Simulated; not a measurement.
# Monolayer MnO2 (1H type, a generated structure): what a tunnelling microscope would see, part 2 of 3

Aim: relax monolayer MnO2 (1H type, a generated structure), then simulate its STM images at several biases.

DFT PBE+D3(BJ), scalar-relativistic, plane waves, PAW.

### Step 4. Relaxing the atoms

input.yaml

```yaml
crystal:
  lattice:
    - [2.6459023262, 0.0, 0.0]
    - [-1.3229511631, 2.2914186305, 0.0]
    - [0.0, 0.0, 19.2528039551]
  atoms:
    - { symbol: Mn, position: [0.0, 0.0, 0.5], spin: 0.94 }
    - { symbol: O, position: [0.3333333333, 0.6666666667, 0.5585058665] }
    - { symbol: O, position: [0.3333333333, 0.6666666667, 0.4414941335] }
basis:
  ecutwfc: 420.0
  fft_grid_basis: typed
kpoints:
  mp_grid: { grid: [12, 12, 1] }
hamiltonian:
  xc: pbe
  dispersion: d3bj
  pseudopotentials: { kind: paw }
scf:
  occupations: { method: gaussian, width: 0.05 }
output:
  forces: true
  eigenvalues: true
  populations: true
efield:
  axis: 3
  dipole_correction: true
  ramp_width: 0.04
magnetization:
  spin_polarized: true
relax:
  adjacent_minimum: "off"
  f_tol: 0.04
  max_steps: 40
```

Command:

```
$ dft run input.yaml --threads 1 --pin off --max-ram 2211MiB --backend cpu --events-out ev --progress --plain --runs-dir out
```

Log:

```text
Warning: RAYON_NUM_THREADS=1 ignored (pool sized by the plan → 1); use --threads N
Engine: dft, aarch64-unknown-linux-gnu
Pseudopotentials: kind: paw
Pseudopotential: Mn, paw, valence charge 15, recommended cutoff 420 eV (normal), Mn.paw
Pseudopotential: O, paw, valence charge 6, recommended cutoff 420 eV (normal), O.paw
Functional definition: PBE
  parameter kappa = 0.804
  parameter beta = 0.06672455060314922
  exchange = pbe_x(kappa = kappa, mu = beta*pi^2/3)
  correlation = pbe_c(beta = beta)
Crystal: 3 atoms, lattice volume = 116.727 Å³
Basis set: ecut = 420 eV, 2327 PW (Γ), exchange–correlation on 36×36×270 points (8 copies of the dense FFT grid, shifted against one another)
Bands: 18, of which v1, the nominal top of the filled ones, is band 14 counted from 1 (13 counted from 0)
Symmetry: 6 space group operations
k-points: 19 of 144 (time reversal used)
Non-local potential: Mn, projectors of the file, l = 0: 3, l = 1: 2, l = 2: 3, l = 3: 1
Non-local potential: O, projectors of the file, l = 0: 2, l = 1: 2, l = 2: 1
PAW form: soft (Blöchl's): semilocal exchange-correlation on the pseudo side does not see the compensation charge
PAW one-centre angular grid: Mn, 590 points (default); XC on 64 Gauss nodes
PAW one-centre angular grid: O, 110 points (default); XC on 64 Gauss nodes
Initial density: superposition of atomic densities (neutral atoms: chi_scale 0, normalization atom)
Starting moments: Σ|m| = 0.94 μB on 1 of 3 sites
Initial wavefunctions: pseudopotential atomic-orbital guess
Functional: x = pbe(κ = 0.804, μ = 0.2195149727645171), c = pbe(β = 0.06672455060314922)
SCF iter   1: F=—  HF=-5036.713335 eV  |F-HF|=—  |Δ(HF+E_count)|=         —  Δρ=6.44e-2 (↑6.09e-2 ↓6.44e-2)  dr2=1.70e1  dr2_m=7.06e-2  M=0.981 μB ∫|m|=0.997 μB  β_m=1.00  ethr=3.10e-3  p=0.000 e·Å  D=1.11e-13 V/Å  ΔV_dip=-0.00 eV  dr2_dipole=6.77e-9  V_vac-E_F(+/−)=6.95/6.95 eV  ⟨swp⟩=8.1  Hψ=4059  notcnv=0
Mixer restart at iter 1: flushing history
efield: sawtooth ramp at fractional position 0.9800 (placed from the atoms, in the widest stretch of the axis that holds none; the zero of the levels goes with the place), width 0.0400; the density the first Hamiltonian is built on has a dipole p = 0.000 e·Å; the dipole correction subtracts the counter field D = 1.11e-13 V/Å, which shifts the + side's vacuum level by -0.00 eV against the − side's; the planar-averaged density in the ramp window peaks in size at 6.0e-7 e/Å³
preconditioner: auto → LDOS  [metal: Δε(μ)=0.033 eV  Ē_g=11.922 eV  σ=0.050 eV  W_gap=0.35  n_scr=12 (ndim 8)  ℏωp=15.0 eV  f_vac=0.727  D(μ)=2.92/eV (n_scr^D=12)]
spin=Collinear: LDOS preconditioning applied to the charge; magnetization (m = ρ↑ − ρ↓) channel mixes plain (no charge-response kernel on spin).
SCF iter   2: F=—  HF=-5034.475748 eV  |F-HF|=—  |Δ(HF+E_count)|=    2.24e0  Δρ=4.32e-2 (↑4.15e-2 ↓4.32e-2)  dr2=8.37e0  dr2_m=1.90e-3  M=0.976 μB ∫|m|=1.008 μB  β_m=0.50  ethr=3.10e-3  p=0.000 e·Å  D=3.82e-5 V/Å  ΔV_dip=-0.00 eV  dr2_dipole=1.60e-8  V_vac-E_F(+/−)=6.65/6.65 eV  ⟨swp⟩=3.4  Hψ=1587  notcnv=0  defer=17
density mixer auto → msr1: a metal under ldos (density of states about μ 2.12 of a free-electron gas's, 12 screened modes)
SCF iter   3: F=—  HF=-5032.633239 eV  |F-HF|=—  |Δ(HF+E_count)|=    1.84e0  Δρ=1.34e-2 (↑1.34e-2 ↓7.87e-3)  dr2=2.05e-1  dr2_m=3.73e-2  M=0.972 μB ∫|m|=1.045 μB  β_m=0.68  ethr=3.10e-3  p=-0.000 e·Å  D=-1.98e-6 V/Å  ΔV_dip=0.00 eV  dr2_dipole=6.90e-8  V_vac-E_F(+/−)=6.64/6.64 eV  ⟨swp⟩=3.2  Hψ=1671  notcnv=0  defer=17
SCF iter   4: F=—  HF=-5032.761392 eV  |F-HF|=—  |Δ(HF+E_count)|=         —  Δρ=4.12e-3 (↑2.66e-3 ↓4.12e-3)  dr2=4.30e-2  dr2_m=2.36e-3  M=0.972 μB ∫|m|=1.070 μB  β_m=0.68  ethr=7.58e-4  p=0.000 e·Å  D=2.95e-5 V/Å  ΔV_dip=-0.00 eV  dr2_dipole=7.12e-11  V_vac-E_F(+/−)=6.66/6.66 eV  ⟨swp⟩=3.3  Hψ=1654  notcnv=0  defer=21
SCF iter   5: F=—  HF=-5032.763166 eV  |F-HF|=—  |Δ(HF+E_count)|=   1.77e-3  Δρ=1.32e-3 (↑1.32e-3 ↓6.57e-4)  dr2=6.85e-4  dr2_m=8.04e-4  M=0.971 μB ∫|m|=1.087 μB  β_m=0.76  ethr=1.59e-4  p=-0.000 e·Å  D=-2.68e-6 V/Å  ΔV_dip=0.00 eV  dr2_dipole=2.18e-9  V_vac-E_F(+/−)=6.72/6.72 eV  ⟨swp⟩=3.3  Hψ=1079  notcnv=0  defer=21
SCF iter   6: F=—  HF=-5032.764792 eV  |F-HF|=—  |Δ(HF+E_count)|=   1.63e-3  Δρ=8.46e-4 (↑3.54e-4 ↓8.46e-4)  dr2=8.84e-4  dr2_m=1.73e-4  M=0.970 μB ∫|m|=1.098 μB  β_m=0.75  ethr=2.54e-6  p=0.000 e·Å  D=6.30e-6 V/Å  ΔV_dip=-0.00 eV  dr2_dipole=7.25e-11  V_vac-E_F(+/−)=6.71/6.71 eV  ⟨swp⟩=3.0  Hψ=1617  notcnv=0  defer=21
SCF iter   7: F=—  HF=-5032.764625 eV  |F-HF|=—  |Δ(HF+E_count)|=   1.67e-4  Δρ=2.18e-4 (↑2.18e-4 ↓1.09e-4)  dr2=4.87e-5  dr2_m=1.64e-5  M=0.970 μB ∫|m|=1.108 μB  β_m=0.78  ethr=2.54e-6  p=0.000 e·Å  D=2.09e-6 V/Å  ΔV_dip=-0.00 eV  dr2_dipole=9.72e-11  V_vac-E_F(+/−)=6.72/6.72 eV  ⟨swp⟩=2.1  Hψ=1376  notcnv=0  defer=21
SCF iter   8: F=-5032.764647 eV  HF=-5032.764672 eV  |F-HF|=2.55e-5  |Δ(HF+E_count)|=   4.77e-5  Δρ=8.68e-5 (↑8.68e-5 ↓7.61e-5)  dr2=3.07e-5  dr2_m=7.89e-8  M=0.970 μB ∫|m|=1.111 μB  ethr=1.48e-7  p=-0.000 e·Å  D=-2.21e-6 V/Å  ΔV_dip=0.00 eV  dr2_dipole=1.03e-11  V_vac-E_F(+/−)=6.72/6.72 eV  ⟨swp⟩=9.8  Hψ=4045  notcnv=0
SCF 1 converged in 8 iterations: F = -5032.764647 eV  dr2 = 3.07e-5
relax step   1: F+E_penalty+E_count = -5032.76464685 eV  Δ(F+E_penalty+E_count) = +0.000e0 eV  max|allowed force component| = 9.657e-2 eV/Å  Δτ_max = 0.0000 Å  (8 SCF iters, dr2 threshold 4.00e-5 eV, accepted)
Initial density: handed on by an earlier stage of this run
Starting moments: Σ|m| = 0.94 μB on 1 of 3 sites; this step starts from the density that it was given
Initial wavefunctions: those handed on with the density
iter 1 solved again at ethr=6.28e-7 eV; its pass at ethr=3.10e-3 eV (dr2=1.70e-4 eV) is discarded
SCF iter   1: F=—  HF=-5032.764968 eV  |F-HF|=—  |Δ(HF+E_count)|=         —  Δρ=2.77e-4 (↑2.77e-4 ↓1.86e-4)  dr2=1.69e-4  dr2_m=5.13e-6  M=0.971 μB ∫|m|=1.113 μB  β_m=1.00  ethr=6.28e-7  p=-0.000 e·Å  D=-2.21e-6 V/Å  ΔV_dip=0.00 eV  dr2_dipole=9.76e-12  V_vac-E_F(+/−)=6.72/6.72 eV  ⟨swp⟩=1.7  Hψ=2340  notcnv=0  defer=15
efield: sawtooth ramp at fractional position 0.9800 (handed on by an earlier solve), width 0.0400; the density the first Hamiltonian is built on has a dipole p = -0.000 e·Å; the dipole correction subtracts the counter field D = -2.21e-6 V/Å, which shifts the + side's vacuum level by +0.00 eV against the − side's; the planar-averaged density in the ramp window peaks in size at 1.3e-6 e/Å³
preconditioner: auto → none  [insulator: Δε(μ)=0.058 eV  Ē_g=10.491 eV  σ=0.050 eV  W_gap=0.57  n_scr=12 (ndim 8)  ℏωp=15.0 eV  f_vac=0.744  D(μ)=1.36/eV (n_scr^D=8)  ε∞_Penn≈3.0]
SCF iter   2: F=—  HF=-5032.764903 eV  |F-HF|=—  |Δ(HF+E_count)|=   6.51e-5  Δρ=6.63e-5 (↑6.63e-5 ↓6.26e-5)  dr2=7.77e-6  dr2_m=4.15e-8  M=0.971 μB ∫|m|=1.113 μB  β_m=1.00  ethr=6.27e-7  p=-0.000 e·Å  D=-5.61e-7 V/Å  ΔV_dip=0.00 eV  dr2_dipole=3.07e-14  V_vac-E_F(+/−)=6.72/6.72 eV  ⟨swp⟩=2.4  Hψ=1119  notcnv=0  defer=16  κ⁻¹=1.0e0(r=1)
density mixer auto → broyden: gapped, with few screened modes (density of states about μ 1.90 of a free-electron gas's, 12 screened modes)
SCF iter   3: F=—  HF=-5032.764911 eV  |F-HF|=—  |Δ(HF+E_count)|=   7.75e-6  Δρ=4.46e-5 (↑4.22e-5 ↓4.46e-5)  dr2=3.07e-6  dr2_m=1.12e-8  M=0.971 μB ∫|m|=1.113 μB  β_m=1.00  ethr=2.88e-8  p=-0.000 e·Å  D=-6.53e-7 V/Å  ΔV_dip=0.00 eV  dr2_dipole=8.26e-12  V_vac-E_F(+/−)=6.72/6.72 eV  ⟨swp⟩=2.4  Hψ=995  notcnv=0  defer=16  κ⁻¹=9.2e-3(r=2)
SCF iter   4: F=—  HF=-5032.764923 eV  |F-HF|=—  |Δ(HF+E_count)|=   1.27e-5  Δρ=2.12e-5 (↑1.89e-5 ↓2.12e-5)  dr2=8.67e-7  dr2_m=5.87e-9  M=0.971 μB ∫|m|=1.113 μB  β_m=1.00  ethr=1.14e-8  p=0.000 e·Å  D=2.53e-6 V/Å  ΔV_dip=-0.00 eV  dr2_dipole=2.27e-10  V_vac-E_F(+/−)=6.72/6.72 eV  ⟨swp⟩=2.3  Hψ=1234  notcnv=0  defer=17  κ⁻¹=7.1e-4(r=3)
SCF iter   5: F=—  HF=-5032.764930 eV  |F-HF|=—  |Δ(HF+E_count)|=   6.94e-6  Δρ=1.14e-5 (↑1.01e-5 ↓1.14e-5)  dr2=5.13e-7  dr2_m=1.19e-9  M=0.971 μB ∫|m|=1.113 μB  β_m=1.00  ethr=3.21e-9  p=-0.000 e·Å  D=-1.14e-5 V/Å  ΔV_dip=0.00 eV  dr2_dipole=5.16e-9  V_vac-E_F(+/−)=6.72/6.72 eV  ⟨swp⟩=3.0  Hψ=1308  notcnv=0  defer=17  κ⁻¹=3.7e-4(r=4)
SCF iter   6: F=—  HF=-5032.764932 eV  |F-HF|=—  |Δ(HF+E_count)|=   1.50e-6  Δρ=9.39e-6 (↑7.96e-6 ↓9.39e-6)  dr2=3.76e-7  dr2_m=1.34e-9  M=0.971 μB ∫|m|=1.113 μB  β_m=1.00  ethr=1.90e-9  p=0.000 e·Å  D=1.02e-5 V/Å  ΔV_dip=-0.00 eV  dr2_dipole=3.80e-9  V_vac-E_F(+/−)=6.72/6.72 eV  ⟨swp⟩=2.6  Hψ=935  notcnv=0  defer=17  κ⁻¹=1.5e-4(r=5)
SCF iter   7: F=—  HF=-5032.764933 eV  |F-HF|=—  |Δ(HF+E_count)|=   1.31e-6  Δρ=7.22e-6 (↑5.79e-6 ↓7.22e-6)  dr2=2.14e-7  dr2_m=1.34e-9  M=0.971 μB ∫|m|=1.113 μB  β_m=1.00  ethr=1.39e-9  p=-0.000 e·Å  D=-4.70e-6 V/Å  ΔV_dip=0.00 eV  dr2_dipole=8.58e-10  V_vac-E_F(+/−)=6.72/6.72 eV  ⟨swp⟩=2.7  Hψ=1095  notcnv=0  defer=17  κ⁻¹=2.5e-5(r=6)
SCF iter   8: F=—  HF=-5032.764935 eV  |F-HF|=—  |Δ(HF+E_count)|=   2.29e-6  Δρ=2.51e-6 (↑2.23e-6 ↓2.51e-6)  dr2=2.84e-8  dr2_m=6.80e-11  M=0.971 μB ∫|m|=1.114 μB  β_m=1.00  ethr=7.92e-10  p=-0.000 e·Å  D=-3.78e-7 V/Å  ΔV_dip=0.00 eV  dr2_dipole=6.56e-12  V_vac-E_F(+/−)=6.72/6.72 eV  ⟨swp⟩=3.2  Hψ=1457  notcnv=0  defer=18  κ⁻¹=8.9e-7(r=7)
SCF iter   9: F=-5032.764935 eV  HF=-5032.764935 eV  |F-HF|=2.89e-8  |Δ(HF+E_count)|=   1.52e-7  Δρ=2.63e-6 (↑2.63e-6 ↓2.55e-6)  dr2=3.30e-8  dr2_m=1.38e-11  M=0.971 μB ∫|m|=1.114 μB  ethr=1.05e-10  p=0.000 e·Å  D=2.04e-7 V/Å  ΔV_dip=-0.00 eV  dr2_dipole=6.65e-13  V_vac-E_F(+/−)=6.72/6.72 eV  ⟨swp⟩=6.8  Hψ=3673  notcnv=0
SCF 2 converged in 9 iterations: F = -5032.764935 eV  dr2 = 3.30e-8
relax step   2: F+E_penalty+E_count = -5032.76493536 eV  Δ(F+E_penalty+E_count) = -2.885e-4 eV  max|allowed force component| = 3.242e-2 eV/Å  Δτ_max = 0.0021 Å  (9 SCF iters, accepted)
SCF converged after 9 iterations
Stability not checked: this state was not tested for a lower state beside it, because the mixer in use, unlike msr1, does not test its closes by its own steps (another_mixer; see scf.mixing.algorithm and scf.lower_state_search)
Magnetization: 0.9713 μB (13.9856 up, 13.0144 down)
Absolute magnetization: 1.1137 μB (∫|ρ↑−ρ↓|, with the PAW one-centre terms)
Spin contamination: 0.0192 ħ² per cell (⟨S²⟩ above its minimum at these occupations)
Per-site moments (μB) at R_I (Å): [(0.9381594285185956, 0.7834282493423745), (-0.027810871316291935, 0.7834282493423745), (-0.02781091107267004, 0.7834283567593524)]
Free energy (F): -5032.764935 eV
Harris-Foulkes:  -5032.764935 eV  (|F-HF|=2.89e-8)
Internal energy: -5032.763228 eV  (E = F + TS)
E sigma→0 (E₀):  -5032.764082 eV
Entropy (-TS):   -0.001707 eV (-0.569 meV/atom)
Fermi energy:    -2.420830 eV
Dipole field:    D = -0.000001 V/Å  (p = -0.000001 e·Å, saw-weighted, corrected)
Work function:   Φ+ = 6.7223 eV   Φ− = 6.7223 eV
Levels:          The Fermi level and band energies are counted from a zero that moves with the ramp; work functions are not
--- Per-component energies (eV) ---
  E_band       = -668.736729
  E_kinetic    = 652.854054
  E_local      = -27345.176253  (includes V_loc(G=0)·N_el)
  E_nonlocal   = 331.185446
  E_hartree    = 13192.673470
  E_xc         = -261.508127
  E_vxc        = -334.266524  (∫ρ·V_xc dr)
  E_paw        = -1609.186872  (= ΣΔE_a)
  E_vpaw       = -358.698326  (= ΣTr[D̂ρ^β])
  E_aug_tail   = 0.004729  (compensation charges beyond the density's cutoff)
  E_efield     = 0.000000  (sawtooth field / dipole correction)
  E_vefield    = 0.000000  (∫n·V_field dr)
  E_ewald      = 10006.697799
  E_disp       = -0.307474  (pairwise vdW)
  E_smearing   = -0.001707  (= −TS)
  E_closure    = -0.000000  (closes the sum)
  Σ components = -5032.764935   (vs F -5032.764935, Δ=0.00e0)
--- Forces (eV/Å), atoms counted from 1 ---
  atom   1  Mn     0.00000000    -0.00000000    -0.00000711
  atom   2  O      0.00000000    -0.00000000     0.03241508
  atom   3  O      0.00000000    -0.00000000    -0.03240817
  max |Σ_I F_I| component: 2.05e-7 eV/Å
--- Band table (eV; the first three rows and the last of 38) ---
  k-point 0 ↑: bands = ["-83.8663", "-52.5471", "-52.4618", "-52.4618", "-23.4506", "-21.5782", "-9.9773", "-7.8955", "-7.8955", "-6.4484", "-6.4484", "-5.2427", "-3.6429", "-1.8809", "-1.8809", "-1.8132", "-1.8132", "3.1524"]
  k-point 1 ↑: bands = ["-83.8630", "-52.5426", "-52.4855", "-52.4671", "-23.3583", "-21.5469", "-9.8678", "-8.0716", "-7.7986", "-6.7052", "-6.5805", "-5.0820", "-3.7730", "-1.9715", "-1.9044", "-1.8916", "-1.7588", "3.4891"]
  k-point 2 ↑: bands = ["-83.8539", "-52.5499", "-52.5305", "-52.4815", "-23.1017", "-21.4593", "-9.6204", "-8.4449", "-7.5247", "-7.2222", "-6.9077", "-4.9357", "-4.1740", "-2.1057", "-2.0541", "-2.0410", "-1.4602", "4.3067"]
  k-point 18 ↓: bands = ["-82.6150", "-51.5218", "-51.4743", "-51.4132", "-21.8047", "-21.0019", "-9.6560", "-8.4980", "-8.4179", "-7.9381", "-6.9197", "-5.6899", "-3.9133", "-2.5138", "-0.8398", "-0.6333", "-0.0506", "8.2841"]
--- Relaxed structure (2 steps of the walk, 2 accepted, 0 SCFs on fresh bases) ---
  F+E_penalty+E_count = -5032.76493536 eV   max|allowed force component| = 3.242e-2 eV/Å
  atoms:
    - { symbol: Mn, position: [6.129861336353042e-24, -2.878355989888597e-17, 0.5000000075878762] }
    - { symbol: O, position: [0.3333333333333333, 0.6666666666666666, 0.5586131122137752] }
    - { symbol: O, position: [0.3333333333333333, 0.6666666666666666, 0.44138688019834854] }
--- Löwdin populations: 3 sites ---
  site symbol       q [e]    m [muB]
     0     Mn     13.9479     1.0156
     1      O      6.4627    -0.0230
     2      O      6.4627    -0.0230
  spilling = 0.004691 (of n_electrons = 27.000000)
```

Run time: 42 s. Hardware: 1 thread of Arm Neoverse N1, shared host; peak memory 0.42 GiB.

Step by step:

```csv
step,energy from step 1 (eV/cell),largest force component (eV/Å)
1,0.0000,0.0966
2,-0.0003,0.0324
```

Step 1 is the start.

This gives work function 6.72 eV.

[end of part 2 of 3]
